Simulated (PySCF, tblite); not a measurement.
**C₅H₉B₂O radical: geometry, infrared bands and EPR parameters**

Aim: predict the infrared bands and EPR parameters of C₅H₉B₂O radical (`BOBC(C)(C)C#[C]`).

Programs: tblite 0.8.0 and PySCF 2.14.0, with density-fitted response routines of our own. Each step states its level of theory. These are calculated values for one molecule in the gas phase, unless marked as measured. Atoms count from 0, in the outputs and in this text.

## 1. The molecule as given

17 atoms, charge 0, multiplicity 2; geometry from: force field or distance geometry start.

Bonds of the start (Å): B0–O1 1.47, O1–B2 1.47, B2–C3 1.62, C3–C4 1.52, C3–C5 1.54, C3–C6 1.47, C6–C7 1.21, B0–H8 1.18, B0–H9 1.17, B2–H10 1.18, C4–H11 1.11, C4–H12 1.12, C4–H13 1.11, C5–H14 1.11, C5–H15 1.10, C5–H16 1.12.

## 2. Geometry optimisation with GFN2-xTB

Job settings and geometry (Å):

```
{"job": {"kind": "relax", "xc": "GFN2-xTB", "basis": "xTB"}, "charge": 0, "multiplicity": 2}
B      2.647600     0.326700    -0.198400
O      1.681600     1.299300     0.344000
B      0.721900     0.497600     1.112200
C     -0.705400     0.081100     0.465300
C     -0.871400     0.632700    -0.941500
C     -0.816800    -1.459500     0.447000
C     -1.768800     0.624100     1.327800
C     -2.637300     1.073000     2.036900
H      2.471800    -0.129900    -1.273100
H      3.613900     0.052000     0.409000
H      0.937400     0.230100     2.237200
H     -0.099900     0.217200    -1.628600
H     -0.790700     1.745000    -0.940200
H     -1.863100     0.363200    -1.363200
H     -1.797100    -1.766100     0.036700
H     -0.013600    -1.896900    -0.172600
H     -0.717100    -1.877600     1.478100
```

Run with:

```sh
OMP_NUM_THREADS=1 python probes_run.py task.json out
```

This one command runs all jobs of the session in turn.

**Question.** This job is followed by: GFN2-xTB harmonic vibrations, gas phase; UKS B3LYP, pcH-1 on B C H O, non-relativistic, mean-field spin-orbit, GIAO. What will the session give for the following? strongest single infrared mode (GFN2-xTB); zero-point energy (GFN2-xTB); g(iso) (B3LYP); ⟨S²⟩; largest a(iso) (averaged by class); surface potential, least and greatest.

The runs gave:

```
                                 quantity                  value
strongest single infrared mode (GFN2-xTB)  2117 cm⁻¹, 291 km/mol
             zero-point energy (GFN2-xTB)          79.8 kcal/mol
                           g(iso) (B3LYP)                2.00330
                                     ⟨S²⟩     0.757 (exact 0.75)
       largest a(iso) (averaged by class)   13C on C7, 563.6 MHz
    surface potential, least and greatest     -1.05 V and 1.53 V
```

In words: Relaxing lowered the energy by 1.878 eV in 182 steps; the close pair that moved most is O1–B2, from 1.468 to 1.292 Å. No mode is imaginary among the 45: a minimum at this level. The strongest single mode, at 2117 cm⁻¹, moves mainly C6 and C7. GFN2-xTB is a fitted tight-binding method: band positions and strengths are rough. Its intensities can rank the bands wrongly. C7 carries the largest spin population, 0.84 e. The isotropic g lies 1.0 ppt above the free-electron value.

Wall time of the runs with 17 atoms in the input: PySCF, 3.5 min. They ran on one thread of Intel Xeon at 2.5 GHz. The hosts were shared, so the times are rough.
